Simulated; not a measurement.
# MnCrB2: what a guessed cell relaxes into

The task: take a trial cell of MnCrB2 to zero force and stress.

Method: DFT PBE, scalar-relativistic, plane waves, PAW.

## 1. The structure to begin with

Symmetry: P-6m2, No. 187, hexagonal system. Conventional cell: a = 3.091 Å, b = 3.091 Å, c = 4.887 Å, α = 90.00°, β = 90.00°, γ = 120.00°. Mn (site symmetry -6m2) has 3 B at 1.78 Å as nearest neighbours. Cr (site symmetry -6m2) is surrounded by 3 B at 1.78 Å. B (site symmetry -6m2) has 3 Cr at 1.78 Å as nearest neighbours. B (site symmetry -6m2) is surrounded by 3 Mn at 1.78 Å.

Structure file:

```cif
data_structure
_symmetry_space_group_name_H-M 'P 1'
_symmetry_Int_Tables_number 1
_cell_length_a 3.0908
_cell_length_b 3.0908
_cell_length_c 4.8874
_cell_angle_alpha 90.000
_cell_angle_beta 90.000
_cell_angle_gamma 120.000
_cell_volume 40.43
loop_
_atom_site_label
_atom_site_type_symbol
_atom_site_fract_x
_atom_site_fract_y
_atom_site_fract_z
_atom_site_occupancy
Mn1 Mn 0.33333 0.66667 0.00000 1
Cr1 Cr 0.33333 0.66667 0.50000 1
B1 B 0.00000 0.00000 0.50000 1
B2 B 0.00000 0.00000 0.00000 1
```

The cell is invented: random cell by space group and Wyckoff sites (P-6m2, No. 187). Lengths come from tabulated atomic sizes and are only a guess.

## 2. A first look at the guess

The input, input.yaml:

```yaml
crystal:
  lattice:
    - [3.09077605, 0.0, 0.0]
    - [-1.54538802, 2.67669058, 0.0]
    - [0.0, 0.0, 4.88743784]
  atoms:
    - { symbol: Mn, position: [0.33333333, 0.66666667, 0.0], spin: 4.0 }
    - { symbol: Cr, position: [0.33333333, 0.66666667, 0.5], spin: 3.0 }
    - { symbol: B, position: [0.0, 0.0, 0.5] }
    - { symbol: B, position: [0.0, 0.0, 0.0] }
basis:
  ecutwfc: 420
kpoints:
  mp_grid: { grid: [6, 6, 4] }
hamiltonian:
  xc: pbe
scf:
  occupations: { method: gaussian, width: 0.1 }
  lower_state_search: "off"
output:
  forces: true
  stress: true
  eigenvalues: true
  populations: true
magnetization:
  spin_polarized: true
```

Command:

```sh
$ dft run input.yaml --threads 1 --pin off --max-ram 2560MiB --backend cpu --events-out ev --progress --plain --runs-dir out
```

Output, cut to the lines that bear on the results:

```text
Warning: RAYON_NUM_THREADS=1 ignored (pool sized by the plan → 1); use --threads N
[...]
Pseudopotentials: kind: paw
Pseudopotential: Mn, paw, valence charge 15, recommended cutoff 420 eV (normal), Mn.paw
Pseudopotential: Cr, paw, valence charge 14, recommended cutoff 420 eV (normal), Cr.paw
Pseudopotential: B, paw, valence charge 3, recommended cutoff 420 eV (normal), B.paw
Functional definition: PBE
[...]
Crystal: 4 atoms, lattice volume = 40.434 Å³
Basis set: ecut = 420 eV, 773 PW (Γ), exchange–correlation on 48×48×72 points (8 copies of the dense FFT grid, shifted against one another)
Bands: 26, of which v1, the nominal top of the filled ones, is band 18 counted from 1 (17 counted from 0)
Symmetry: 12 space group operations
Space group: P-6m2 (ITA 187), of the structure as read, at distance tolerance 3.4e-5 Å
Magnetic group: BNS 187.209 (UNI 1439), of the structure as read, at distance tolerance 3.4e-5 Å
k-points: 21 of 144 (time reversal used)
[...]
Starting moments: Σ|m| = 7 μB on 2 of 4 sites
[...]
SCF iter   1: F=—  HF=-7586.546272 eV  |F-HF|=—  |Δ(HF+E_count)|=         —  Δρ=2.56e-1 (↑2.56e-1 ↓1.57e-1)  dr2=4.97e1  dr2_m=8.09e0  M=2.330 μB ∫|m|=2.792 μB  β_m=0.30  ethr=3.10e-3  ⟨swp⟩=4.6  Hψ=3867  notcnv=0
[...]
spin=Collinear: Kerker preconditioning applied to the charge; magnetization (m = ρ↑ − ρ↓) channel mixes plain (no charge-response kernel on spin).
[...]
SCF iter  21: F=-7581.562446 eV  HF=-7581.562446 eV  |F-HF|=1.14e-8  |Δ(HF+E_count)|=   1.47e-8  Δρ=3.33e-6 (↑3.33e-6 ↓3.08e-6)  dr2=1.33e-8  dr2_m=1.44e-10  M=1.330 μB ∫|m|=1.736 μB  ethr=2.86e-10  ⟨swp⟩=8.9  Hψ=4143  notcnv=0
[...]
SCF converged after 21 iterations
Magnetization: 1.3295 μB (18.1648 up, 16.8352 down)
Absolute magnetization: 1.7405 μB (∫|ρ↑−ρ↓|, with the PAW one-centre terms)
Spin contamination: 0.1898 ħ² per cell (⟨S²⟩ above its minimum at these occupations)
Per-site moments (μB) at R_I (Å): [(1.1416029131380119, 0.7360899090474218), (-0.10591277391645221, 0.7360899090474218), (0.04289713218043477, 0.7360899090474218), (-0.03472108728775458, 0.7360899090474218)]
Free energy (F): -7581.562446 eV
[...]
E sigma→0 (E₀):  -7581.552216 eV
Entropy (-TS):   -0.020461 eV (-5.115 meV/atom)
Fermi energy:    13.550194 eV
[...]
--- Forces (eV/Å), atoms counted from 1 ---
  atom   1  Mn    -0.00000000    -0.00000000     0.00000000
  atom   2  Cr    -0.00000000     0.00000000     0.00000000
  atom   3  B      0.00000000     0.00000000     0.00000000
  atom   4  B      0.00000000     0.00000000     0.00000000
[...]
--- Stress (GPa, compression-positive) ---
       75.182781       0.000000       0.000000
        0.000000      75.182781       0.000000
        0.000000       0.000000      -8.484394
  P = ⅓ Tr σ = 47.2937 GPa (472.937 kbar)
--- Band table (eV; the first three rows and the last of 42) ---
[... band rows left out ...]
[...]
--- Löwdin populations: 4 sites ---
  site symbol       q [e]    m [muB]
     0     Mn     14.4768     1.4891
     1     Cr     13.5416    -0.1546
     2      B      3.4802     0.0957
     3      B      3.4156    -0.1078
  spilling = 0.002450 (of n_electrons = 35.000000)
```

Wall time 11 s (1 thread of Intel Xeon Platinum 8259CL at 2.50GHz (Skylake/Cascade Lake), shared host); peak memory 0.41 GiB.

By site:

| atom | moment in the atom's sphere (μB) | Löwdin electrons |
| --- | --- | --- |
| Mn1 | 1.14 | 14.48 |
| Cr2 | -0.11 | 13.54 |
| B3 | 0.04 | 3.48 |
| B4 | -0.03 | 3.42 |

Read-out: pressure 47.3 GPa, largest force 0.00 eV/Å, gap on this mesh none (metal). A cheap, loose relaxation comes first.

## 3. Coarse relaxation

input.yaml: that of step 2 with these lines changed.

```diff
@@ -26 +26,6 @@
   spin_polarized: true
+relax:
+  adjacent_minimum: "off"
+  f_tol: 0.04
+  max_steps: 70
+  cell: { stress_tol: 0.4 }
```

Command:

```sh
$ dft run input.yaml --threads 1 --pin off --max-ram 2560MiB --backend cpu --events-out ev --progress --plain --runs-dir out
```

Output:

```text
Warning: RAYON_NUM_THREADS=1 ignored (pool sized by the plan → 1); use --threads N
Engine: dft, x86_64-unknown-linux-gnu
Pseudopotentials: kind: paw
Pseudopotential: Mn, paw, valence charge 15, recommended cutoff 420 eV (normal), Mn.paw
Pseudopotential: Cr, paw, valence charge 14, recommended cutoff 420 eV (normal), Cr.paw
Pseudopotential: B, paw, valence charge 3, recommended cutoff 420 eV (normal), B.paw
Functional definition: PBE
  parameter kappa = 0.804
  parameter beta = 0.06672455060314922
  exchange = pbe_x(kappa = kappa, mu = beta*pi^2/3)
  correlation = pbe_c(beta = beta)
Crystal: 4 atoms, lattice volume = 40.434 Å³
Basis set: ecut = 420 eV, 773 PW (Γ), exchange–correlation on 48×48×72 points (8 copies of the dense FFT grid, shifted against one another)
Bands: 26, of which v1, the nominal top of the filled ones, is band 18 counted from 1 (17 counted from 0)
Symmetry: 12 space group operations
Space group: P-6m2 (ITA 187), of the structure as read, at distance tolerance 3.4e-5 Å
Magnetic group: BNS 187.209 (UNI 1439), of the structure as read, at distance tolerance 3.4e-5 Å
k-points: 21 of 144 (time reversal used)
Non-local potential: Mn, projectors of the file, l = 0: 3, l = 1: 2, l = 2: 3, l = 3: 1
Non-local potential: Cr, projectors of the file, l = 0: 3, l = 1: 2, l = 2: 3, l = 3: 1
Non-local potential: B, projectors of the file, l = 0: 2, l = 1: 2, l = 2: 1
PAW form: soft (Blöchl's): semilocal exchange-correlation on the pseudo side does not see the compensation charge
PAW one-centre angular grid: Mn, 590 points (default); XC on 64 Gauss nodes
PAW one-centre angular grid: Cr, 590 points (default); XC on 64 Gauss nodes
PAW one-centre angular grid: B, 110 points (default); XC on 64 Gauss nodes
Initial density: superposition of atomic densities (chi_scale 0.1, normalization cell)
Starting moments: Σ|m| = 7 μB on 2 of 4 sites
Initial wavefunctions: pseudopotential atomic-orbital guess
Functional: x = pbe(κ = 0.804, μ = 0.2195149727645171), c = pbe(β = 0.06672455060314922)
SCF iter   1: F=—  HF=-7586.546271 eV  |F-HF|=—  |Δ(HF+E_count)|=         —  Δρ=2.56e-1 (↑2.56e-1 ↓1.57e-1)  dr2=4.97e1  dr2_m=8.08e0  M=2.330 μB ∫|m|=2.792 μB  β_m=0.30  ethr=3.10e-3  ⟨swp⟩=4.6  Hψ=3867  notcnv=0
preconditioner: auto → Kerker (q_TF=auto, 2.663 Å⁻¹)  [metal: Δε(μ)=0.012 eV  Ē_g=8.088 eV  σ=0.100 eV  W_gap=0.07  n_scr=10 (ndim 8)  ℏωp=25.5 eV  f_vac=0.000  D(μ)=2.63/eV (n_scr^D=22)]
spin=Collinear: Kerker preconditioning applied to the charge; magnetization (m = ρ↑ − ρ↓) channel mixes plain (no charge-response kernel on spin).
SCF iter   2: F=—  HF=-7581.468922 eV  |F-HF|=—  |Δ(HF+E_count)|=    5.08e0  Δρ=1.56e-1 (↑1.56e-1 ↓9.98e-2)  dr2=1.02e1  dr2_m=3.98e0  M=3.580 μB ∫|m|=4.181 μB  β_m=0.30  ethr=3.10e-3  ⟨swp⟩=3.1  Hψ=2595  notcnv=0  defer=108
Mixer restart at iter 2: flushing history
spin-set hold released at iteration 2 (the charge has settled, or the pull on large starting moments outlasts its swing): the magnetisation degrees of freedom join the quasi-Newton model from the next iteration; the mixer history was flushed
SCF iter   3: F=—  HF=-7581.485155 eV  |F-HF|=—  |Δ(HF+E_count)|=   1.62e-2  Δρ=1.26e-1 (↑1.09e-1 ↓1.26e-1)  dr2=1.03e1  dr2_m=3.45e0  M=2.766 μB ∫|m|=3.298 μB  β_m=0.32  ethr=3.10e-3  ⟨swp⟩=3.0  Hψ=2516  notcnv=0  defer=94
SCF iter   4: F=—  HF=-7581.411853 eV  |F-HF|=—  |Δ(HF+E_count)|=   7.33e-2  Δρ=9.12e-2 (↑9.12e-2 ↓6.64e-2)  dr2=4.64e0  dr2_m=1.35e0  M=3.200 μB ∫|m|=3.733 μB  β_m=0.16  ethr=3.10e-3  ⟨swp⟩=3.5  Hψ=2212  notcnv=0  defer=95
SCF iter   5: F=—  HF=-7581.327203 eV  |F-HF|=—  |Δ(HF+E_count)|=   8.46e-2  Δρ=4.26e-2 (↑3.80e-2 ↓4.26e-2)  dr2=1.93e-1  dr2_m=5.58e-1  M=2.865 μB ∫|m|=3.321 μB  β_m=0.34  ethr=3.10e-3  ⟨swp⟩=2.8  Hψ=2015  notcnv=0  defer=99
SCF iter   6: F=—  HF=-7581.487026 eV  |F-HF|=—  |Δ(HF+E_count)|=   1.60e-1  Δρ=1.92e-2 (↑1.47e-2 ↓1.92e-2)  dr2=6.76e-2  dr2_m=9.60e-2  M=2.365 μB ∫|m|=2.728 μB  β_m=0.61  ethr=5.51e-4  ⟨swp⟩=2.2  Hψ=1700  notcnv=0  defer=100
SCF iter   7: F=—  HF=-7581.525151 eV  |F-HF|=—  |Δ(HF+E_count)|=   3.81e-2  Δρ=8.85e-3 (↑6.76e-3 ↓8.85e-3)  dr2=2.55e-2  dr2_m=1.79e-2  M=2.033 μB ∫|m|=2.285 μB  β_m=0.80  ethr=1.93e-4  ⟨swp⟩=2.0  Hψ=1614  notcnv=0  defer=104
SCF iter   8: F=—  HF=-7581.535758 eV  |F-HF|=—  |Δ(HF+E_count)|=   1.06e-2  Δρ=8.26e-3 (↑8.26e-3 ↓7.84e-3)  dr2=3.84e-2  dr2_m=1.77e-2  M=1.972 μB ∫|m|=2.188 μB  β_m=0.90  ethr=7.27e-5  ⟨swp⟩=2.2  Hψ=1692  notcnv=0  defer=103
SCF iter   9: F=—  HF=-7581.544501 eV  |F-HF|=—  |Δ(HF+E_count)|=   8.74e-3  Δρ=4.57e-3 (↑3.68e-3 ↓4.57e-3)  dr2=3.61e-3  dr2_m=5.86e-3  M=1.852 μB ∫|m|=2.021 μB  β_m=0.95  ethr=7.27e-5  ⟨swp⟩=2.0  Hψ=1378  notcnv=0  defer=103
SCF iter  10: F=—  HF=-7581.554505 eV  |F-HF|=—  |Δ(HF+E_count)|=   1.00e-2  Δρ=7.50e-3 (↑1.95e-3 ↓7.50e-3)  dr2=3.60e-2  dr2_m=5.36e-3  M=1.598 μB ∫|m|=1.727 μB  β_m=0.75  ethr=1.03e-5  ⟨swp⟩=2.1  Hψ=1802  notcnv=0  defer=104  recentre
SCF iter  11: F=—  HF=-7581.556218 eV  |F-HF|=—  |Δ(HF+E_count)|=   1.71e-3  Δρ=4.70e-3 (↑4.70e-3 ↓3.38e-3)  dr2=6.57e-3  dr2_m=4.51e-3  M=1.563 μB ∫|m|=1.695 μB  β_m=0.99  ethr=1.03e-5  ⟨swp⟩=2.0  Hψ=1862  notcnv=0  defer=104
SCF iter  12: F=—  HF=-7581.562249 eV  |F-HF|=—  |Δ(HF+E_count)|=   6.03e-3  Δρ=4.76e-3 (↑4.76e-3 ↓1.61e-3)  dr2=9.67e-3  dr2_m=1.82e-3  M=1.267 μB ∫|m|=1.591 μB  β_m=0.50  ethr=1.03e-5  ⟨swp⟩=2.2  Hψ=2070  notcnv=0  defer=106
SCF iter  13: F=—  HF=-7581.560555 eV  |F-HF|=—  |Δ(HF+E_count)|=   1.69e-3  Δρ=2.66e-3 (↑2.66e-3 ↓1.67e-3)  dr2=1.27e-3  dr2_m=1.24e-3  M=1.149 μB ∫|m|=1.731 μB  β_m=1.00  ethr=1.03e-5  ⟨swp⟩=2.3  Hψ=1840  notcnv=0  defer=100
SCF iter  14: F=—  HF=-7581.562315 eV  |F-HF|=—  |Δ(HF+E_count)|=   1.76e-3  Δρ=1.84e-3 (↑1.84e-3 ↓7.89e-4)  dr2=1.77e-3  dr2_m=3.33e-4  M=1.277 μB ∫|m|=1.673 μB  β_m=0.90  ethr=3.63e-6  ⟨swp⟩=2.0  Hψ=1617  notcnv=0  defer=100
SCF iter  15: F=—  HF=-7581.562276 eV  |F-HF|=—  |Δ(HF+E_count)|=   3.94e-5  Δρ=1.39e-3 (↑1.39e-3 ↓4.66e-4)  dr2=6.74e-4  dr2_m=2.28e-4  M=1.315 μB ∫|m|=1.674 μB  β_m=0.95  ethr=3.63e-6  ⟨swp⟩=1.7  Hψ=1114  notcnv=0  defer=100
SCF iter  16: F=—  HF=-7581.562410 eV  |F-HF|=—  |Δ(HF+E_count)|=   1.34e-4  Δρ=4.69e-4 (↑4.69e-4 ↓2.80e-4)  dr2=3.85e-5  dr2_m=3.50e-5  M=1.333 μB ∫|m|=1.712 μB  β_m=0.98  ethr=1.93e-6  ⟨swp⟩=1.6  Hψ=1170  notcnv=0  defer=100
SCF iter  17: F=—  HF=-7581.562427 eV  |F-HF|=—  |Δ(HF+E_count)|=   1.74e-5  Δρ=3.31e-4 (↑3.31e-4 ↓1.35e-4)  dr2=2.90e-5  dr2_m=1.39e-5  M=1.316 μB ∫|m|=1.748 μB  β_m=0.99  ethr=1.10e-7  ⟨swp⟩=2.2  Hψ=1769  notcnv=0  defer=100
SCF iter  18: F=—  HF=-7581.562444 eV  |F-HF|=—  |Δ(HF+E_count)|=   1.69e-5  Δρ=1.43e-4 (↑1.43e-4 ↓3.42e-5)  dr2=1.17e-5  dr2_m=1.49e-6  M=1.324 μB ∫|m|=1.740 μB  β_m=0.92  ethr=8.29e-8  ⟨swp⟩=2.0  Hψ=1369  notcnv=0  defer=100
SCF iter  19: F=—  HF=-7581.562446 eV  |F-HF|=—  |Δ(HF+E_count)|=   1.91e-6  Δρ=2.31e-5 (↑2.26e-5 ↓2.31e-5)  dr2=6.46e-7  dr2_m=6.48e-8  M=1.328 μB ∫|m|=1.736 μB  β_m=0.89  ethr=3.35e-8  ⟨swp⟩=2.0  Hψ=1216  notcnv=0  defer=100
SCF iter  20: F=—  HF=-7581.562446 eV  |F-HF|=—  |Δ(HF+E_count)|=   6.27e-8  Δρ=1.16e-5 (↑7.65e-6 ↓1.16e-5)  dr2=1.29e-7  dr2_m=2.35e-9  M=1.329 μB ∫|m|=1.736 μB  β_m=0.79  ethr=1.85e-9  ⟨swp⟩=2.2  Hψ=1361  notcnv=0  defer=100
SCF iter  21: F=-7581.562446 eV  HF=-7581.562446 eV  |F-HF|=1.13e-8  |Δ(HF+E_count)|=   1.42e-8  Δρ=3.31e-6 (↑3.31e-6 ↓3.09e-6)  dr2=1.33e-8  dr2_m=1.40e-10  M=1.330 μB ∫|m|=1.736 μB  ethr=2.86e-10  ⟨swp⟩=8.9  Hψ=4142  notcnv=0
SCF 1 converged in 21 iterations: F = -7581.562446 eV  dr2 = 1.33e-8
relax step   1: F+E_penalty+E_count = -7581.56244605 eV  Δ(F+E_penalty+E_count) = +0.000e0 eV  max|allowed force component| = 1.850e-16 eV/Å  Δτ_max = 0.0000 Å  P = +47.294 GPa  Ω = 40.434 Å³  (21 SCF iters, dr2 threshold 1.00e-7 eV, accepted)
[... from here on, the SCF cycles and remarks between the steps are left out ...]
relax step   2: F+E_penalty+E_count = -7582.84057206 eV  Δ(F+E_penalty+E_count) = -1.278e0 eV  max|allowed force component| = 8.558e-17 eV/Å  Δτ_max = 0.0000 Å  P = +24.310 GPa  Ω = 43.033 Å³  energy of the carried Pulay correction = -2.512e-3 eV  (14 SCF iters, dr2 threshold 4.00e-7 eV, accepted)
relax step   3: F+E_penalty+E_count = -7583.67778020 eV  Δ(F+E_penalty+E_count) = -8.372e-1 eV  max|allowed force component| = 1.185e-16 eV/Å  Δτ_max = 0.0000 Å  P = +8.499 GPa  Ω = 44.720 Å³  energy of the carried Pulay correction = -4.186e-3 eV  (18 SCF iters, dr2 threshold 4.00e-7 eV, accepted)
relax step   4: F+E_penalty+E_count = -7583.79562625 eV  Δ(F+E_penalty+E_count) = -1.178e-1 eV  max|allowed force component| = 4.395e-17 eV/Å  Δτ_max = 0.0000 Å  P = +3.107 GPa  Ω = 45.252 Å³  energy of the carried Pulay correction = -4.762e-3 eV  (14 SCF iters, dr2 threshold 4.00e-7 eV, accepted)
relax step   5: F+E_penalty+E_count = -7583.80779051 eV  Δ(F+E_penalty+E_count) = -1.216e-2 eV  max|allowed force component| = 1.295e-16 eV/Å  Δτ_max = 0.0000 Å  P = -0.119 GPa  Ω = 46.418 Å³  energy of the carried Pulay correction = -5.721e-3 eV  (17 SCF iters, dr2 threshold 4.00e-7 eV, accepted)
relax step   6: F+E_penalty+E_count = -7583.85648503 eV  Δ(F+E_penalty+E_count) = -4.869e-2 eV  max|allowed force component| = 8.789e-17 eV/Å  Δτ_max = 0.0000 Å  P = +1.467 GPa  Ω = 46.418 Å³  stress off target by 1.98e0 GPa  SCF on the basis re-selected at this cell (its energy is not comparable with the rows above)  (13 SCF iters)
relax step   7: F+E_penalty+E_count = -7583.85881065 eV  Δ(F+E_penalty+E_count) = -2.326e-3 eV  max|allowed force component| = 8.095e-17 eV/Å  Δτ_max = 0.0000 Å  P = +0.195 GPa  Ω = 46.858 Å³  energy of the carried Pulay correction = -3.678e-4 eV  (12 SCF iters, dr2 threshold 4.00e-7 eV, accepted)
relax step   8: F+E_penalty+E_count = -7583.85915483 eV  Δ(F+E_penalty+E_count) = -3.442e-4 eV  max|allowed force component| = 9.714e-17 eV/Å  Δτ_max = 0.0000 Å  P = +0.191 GPa  Ω = 46.858 Å³  stress off target by 3.11e-1 GPa  SCF on the basis re-selected at this cell (its energy is not comparable with the rows above)  (5 SCF iters)
basis re-selected at this cell: Δ(F+E_penalty+E_count) = -3.442e-4 eV, ΔP = -0.004 GPa vs the last step (what re-selecting the basis moved, of the pressure what is left beyond the Pulay correction that the steps carried, after the strain that the cell walked since its last selection, with what the two solves' SCF thresholds leave and, on support functions, any second-order correction that the steps lacked; it is no measure of the basis error at this ecutwfc). This SCF's stress stands 3.11e-1 GPa from its target on what of the cell is left free (relax.cell.stress_tol is 4.00e-1 GPa) and its largest allowed force component is 9.71e-17 eV/Å (relax.f_tol is 4.00e-2 eV/Å): within both
SCF converged after 5 iterations
Magnetization: -0.0271 μB (17.4864 up, 17.5136 down)
Absolute magnetization: 2.6047 μB (∫|ρ↑−ρ↓|, with the PAW one-centre terms)
Spin contamination: 0.8533 ħ² per cell (⟨S²⟩ above its minimum at these occupations)
Per-site moments (μB) at R_I (Å): [(1.0813641628141872, 0.8291560066872075), (-1.0001105175769076, 0.8291560066872075), (0.03366205103722043, 0.8291560066872075), (-0.05558690075101934, 0.8291560066872075)]
Free energy (F): -7583.859155 eV
Harris-Foulkes:  -7583.859155 eV  (|F-HF|=3.45e-9)
Internal energy: -7583.839639 eV  (E = F + TS)
E sigma→0 (E₀):  -7583.849397 eV
Entropy (-TS):   -0.019516 eV (-4.879 meV/atom)
Fermi energy:    11.300373 eV
--- Per-component energies (eV) ---
  E_band       = -501.101475
  E_kinetic    = 742.431201
  E_local      = -4146.107826  (includes V_loc(G=0)·N_el)
  E_nonlocal   = 348.750942
  E_hartree    = 1749.190483
  E_xc         = -315.193906
  E_vxc        = -396.748358  (∫ρ·V_xc dr)
  E_paw        = -2654.322321  (= ΣΔE_a)
  E_vpaw       = -547.808659  (= ΣTr[D̂ρ^β])
  E_aug_tail   = 0.000377  (compensation charges beyond the density's cutoff)
  E_ewald      = -3308.588590
  E_smearing   = -0.019516  (= −TS)
  E_closure    = 0.000000  (closes the sum)
  Σ components = -7583.859155   (vs F -7583.859155, Δ=0.00e0)
--- Forces (eV/Å), atoms counted from 1 ---
  atom   1  Mn    -0.00000000     0.00000000     0.00000000
  atom   2  Cr     0.00000000     0.00000000     0.00000000
  atom   3  B      0.00000000    -0.00000000     0.00000000
  atom   4  B      0.00000000    -0.00000000     0.00000000
  max |Σ_I F_I| component: 1.20e-16 eV/Å
--- Stress (GPa, compression-positive) ---
        0.310600      -0.000000       0.000000
        0.000000       0.310600       0.000000
        0.000000       0.000000      -0.047914
  P = ⅓ Tr σ = 0.1911 GPa (1.911 kbar)
--- Band table (eV; the first three rows and the last of 42) ---
  k-point 0 ↑: bands = ["-68.1705", "-59.2294", "-37.0571", "-36.9271", "-36.9271", "-30.6314", "-30.6126", "-30.6126", "1.3911", "6.9783", "7.6745", "7.9974", "7.9974", "8.4717", "9.5017", "9.5017", "9.8939", "9.8939", "13.4135", "13.4135", "16.3500", "16.6631", "16.6631", "18.2957", "19.4381", "19.4381"]
[... 3 lines left out ...]
--- Relaxed structure (6 steps of the walk, 6 accepted, 2 SCFs on fresh bases) ---
  F+E_penalty+E_count = -7583.85915483 eV   max|allowed force component| = 9.714e-17 eV/Å   (the final SCF, on the basis selected at the relaxed cell)
  cell:  # Å, volume = 46.8582 Å³
    - [3.4815523175349417, -3.251732040201618e-9, 0.0]
    - [-1.7407761559513883, 3.0151127532157123, 0.0]
    - [0.0, 0.0, 4.463842003812478]
  atoms:
    - { symbol: Mn, position: [0.3333333333333333, 0.6666666666666665, 0.0] }
    - { symbol: Cr, position: [0.3333333333333333, 0.6666666666666665, 0.5] }
    - { symbol: B, position: [-1.850371700815423e-17, 1.8503717008154222e-17, 0.5] }
    - { symbol: B, position: [-1.8503717008154234e-17, 1.8503717008154222e-17, 0.0] }
--- Löwdin populations: 4 sites ---
  site symbol       q [e]    m [muB]
     0     Mn     14.4264     1.3058
     1     Cr     13.4548    -1.3042
     2      B      3.5297     0.0948
     3      B      3.4965    -0.1246
  spilling = 0.002645 (of n_electrons = 35.000000)
```

Wall time 74 s (1 thread of Intel Xeon Platinum 8259CL at 2.50GHz (Skylake/Cascade Lake), shared host); peak memory 0.44 GiB.

The steps of the relaxation:

| step | E - E(step 1) (eV/cell) | largest force component (eV/Å) | pressure (GPa) | volume (Å³) |
| --- | --- | --- | --- | --- |
| 1 | 0.0000 | 0.0000 | 47.29 | 40.43 |
| 2 | -1.2781 | 0.0000 | 24.31 | 43.03 |
| 3 | -2.1153 | 0.0000 | 8.50 | 44.72 |
| 4 | -2.2332 | 0.0000 | 3.11 | 45.25 |
| 5 | -2.2453 | 0.0000 | -0.12 | 46.42 |
| 6 | -2.2940 | 0.0000 | 1.47 | 46.42 |
| 7 | -2.2964 | 0.0000 | 0.20 | 46.86 |
| 8 | -2.2967 | 0.0000 | 0.19 | 46.86 |

Step 1 is the start. Steps 6, 8 each repeat the geometry before them on a plane-wave basis chosen anew, so the energy can jump there without any move.

|  | before | after | change |
| --- | --- | --- | --- |
| a (Å) | 3.091 | 3.482 | +12.6 % |
| b (Å) | 3.091 | 3.482 | +12.6 % |
| c (Å) | 4.887 | 4.464 | -8.7 % |
| volume (Å³/atom) | 10.11 | 11.71 | +15.9 % |
| shortest distance (Å) | 1.784 | 2.010 | +12.6 % |
| space group (0.01 Å) | P-6m2 | P-6m2 | same |

The run keeps the 12 symmetry operations of the start, so it could not have lowered the symmetry.

By site:

| atom | moment in the atom's sphere (μB) | Löwdin electrons |
| --- | --- | --- |
| Mn1 | 1.08 | 14.43 |
| Cr2 | -1.00 | 13.45 |
| B3 | 0.03 | 3.53 |
| B4 | -0.06 | 3.50 |

[end of part 1 of 2]
